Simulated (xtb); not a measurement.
**C2H5BO (SMILES OB1CC1): GFN2-xTB**

Aim: the energy of C2H5BO. 

Program for the calculation: xtb 6.7.1.

5 further runs of the same task are left out: 5 set aside as unsound or not needed.

### Step 1. Starting point

The species is C2H5BO (9 atoms), meant as a singlet with charge 0. As SMILES, `OB1CC1`. The coordinates come from a GFN2-xTB relaxation.

Bond lengths: O1–B2 1.325 Å, B2–C3 1.532 Å, B2–C4 1.540 Å, C3–C4 1.554 Å, O1–H5 0.959 Å, C3–H6 1.081 Å, C3–H7 1.081 Å, C4–H8 1.082 Å, C4–H9 1.082 Å. Some angles: O1–B2–C3 148.6°, O1–B2–C4 150.7°, C3–B2–C4 60.8°, B2–C3–C4 59.9°, B2–C4–C3 59.4°, B2–O1–H5 117.8°, B2–C3–H6 121.9°, B2–C3–H7 122.2°, C4–C3–H6 115.9°, C4–C3–H7 116.1°.

### Step 2. The energy at GFN2-xTB

input.inp

```
$chrg 0
$spin 0
$scc
   broydamp=0.8
$end
```

mol.coord

```
$coord
     -1.281385490586      2.331279530906     -2.788612150327  o
     -0.368250929906      0.860637968938     -0.978594673637  b
      1.839175950792      0.165596700301      0.761540730963  c
     -0.678260500651     -1.338587500379      0.902608786166  c
     -2.975033632521      2.021515624557     -3.354679610958  h
      3.463697911088     -0.872127503776      0.084470757771  h
      2.317030995926      1.276472202662      2.407983514304  h
     -0.581034091539     -3.296967375112      0.323351037185  h
     -1.735940212604     -1.147800750836      2.641950505794  h
$end
```

Run with:

```
xtb --gfn2 --input input.inp --parallel 1 -- mol.coord | tee run.log
```

The log of the run:

```text
* xtb version 6.7.1
[...]
          :  # basis functions                  21          :
[...]
          :  # electrons                        22          :
[...]
          :  Hamiltonian                  GFN2-xTB          :
[...]
          :  net charge                          0          :
          :  unpaired electrons                  0          :
[...]
   *** convergence criteria satisfied after 12 iterations ***
[...]
         ::                     SUMMARY                     ::
         :::::::::::::::::::::::::::::::::::::::::::::::::::::
         :: total energy             -12.106131442832 Eh    ::
         :: gradient norm              0.000838758648 Eh/a0 ::
         :: HOMO-LUMO gap              4.677003382294 eV    ::
         ::.................................................::
         :: SCC energy               -12.256294485543 Eh    ::
         :: -> isotropic ES            0.050666066074 Eh    ::
         :: -> anisotropic ES          0.004433439081 Eh    ::
         :: -> anisotropic XC          0.002960977074 Eh    ::
         :: -> dispersion             -0.003182789387 Eh    ::
         :: repulsion energy           0.150163042711 Eh    ::
         :: add. restraining           0.000000000000 Eh    ::
         :: total charge              -0.000000000000 e     ::
         :::::::::::::::::::::::::::::::::::::::::::::::::::::
[...]
        11        2.0000           -0.3559812              -9.6867 (HOMO)
        12                         -0.1841045              -5.0097 (LUMO)
[...]
     #   Z          covCN         q      C6AA      α(0)
     1   8 o        1.594    -0.412    21.113     6.201
     2   5 b        2.594     0.339    17.039     7.014
     3   6 c        3.726    -0.154    23.593     6.935
     4   6 c        3.726    -0.170    23.915     6.982
     5   1 h        0.806     0.304     0.709     1.322
     6   1 h        0.926     0.026     2.640     2.541
     7   1 h        0.926     0.026     2.640     2.541
     8   1 h        0.925     0.020     2.732     2.585
     9   1 h        0.925     0.020     2.732     2.585
[...]
     #   Z sym  total        # sym  WBO       # sym  WBO       # sym  WBO
 ---------------------------------------------------------------------------
     1   8 o    2.255 --     2 b    1.304     5 h    0.878
     2   5 b    3.334 --     1 o    1.304     3 c    0.996     4 c    0.975
     3   6 c    3.928 --     2 b    0.996     7 h    0.970     6 h    0.970
                             4 c    0.950
     4   6 c    3.911 --     2 b    0.975     8 h    0.971     9 h    0.971
                             3 c    0.950
     5   1 h    0.908 --     1 o    0.878
     6   1 h    0.999 --     3 c    0.970
     7   1 h    0.999 --     3 c    0.970
     8   1 h    1.000 --     4 c    0.971
     9   1 h    1.000 --     4 c    0.971
 ---------------------------------------------------------------------------
[...]
molecular dipole:
                 x           y           z       tot (Debye)
 q only:       -0.565       0.069      -0.349
   full:       -0.687      -0.080      -0.273       1.891
molecular quadrupole (traceless):
[...]
          | TOTAL ENERGY              -12.106131442832 Eh   |
          | GRADIENT NORM               0.000838758648 Eh/α |
          | HOMO-LUMO GAP               4.677003382294 eV   |
           -------------------------------------------------
[...]
```

Standard error:

```text
normal termination of xtb
```

Run time: 0.039 s. Hardware: 1 thread of Intel Xeon at 2.70GHz, shared host.

### Step 3. Summary of results

At GFN2-xTB:

| quantity | value |
| --- | --- |
| total energy | -12.10613 Eh |
| dipole moment | 1.89 D |
| HOMO energy | -9.69 eV |
| LUMO energy | -5.01 eV |
| HOMO–LUMO gap | 4.68 eV |
| dispersion energy | -8.36 kJ/mol |
| mean polarisability (D4 model) | 38.7 bohr³ |

What this shows: Mulliken charges run from -0.41 on O1 to +0.34 on B2.
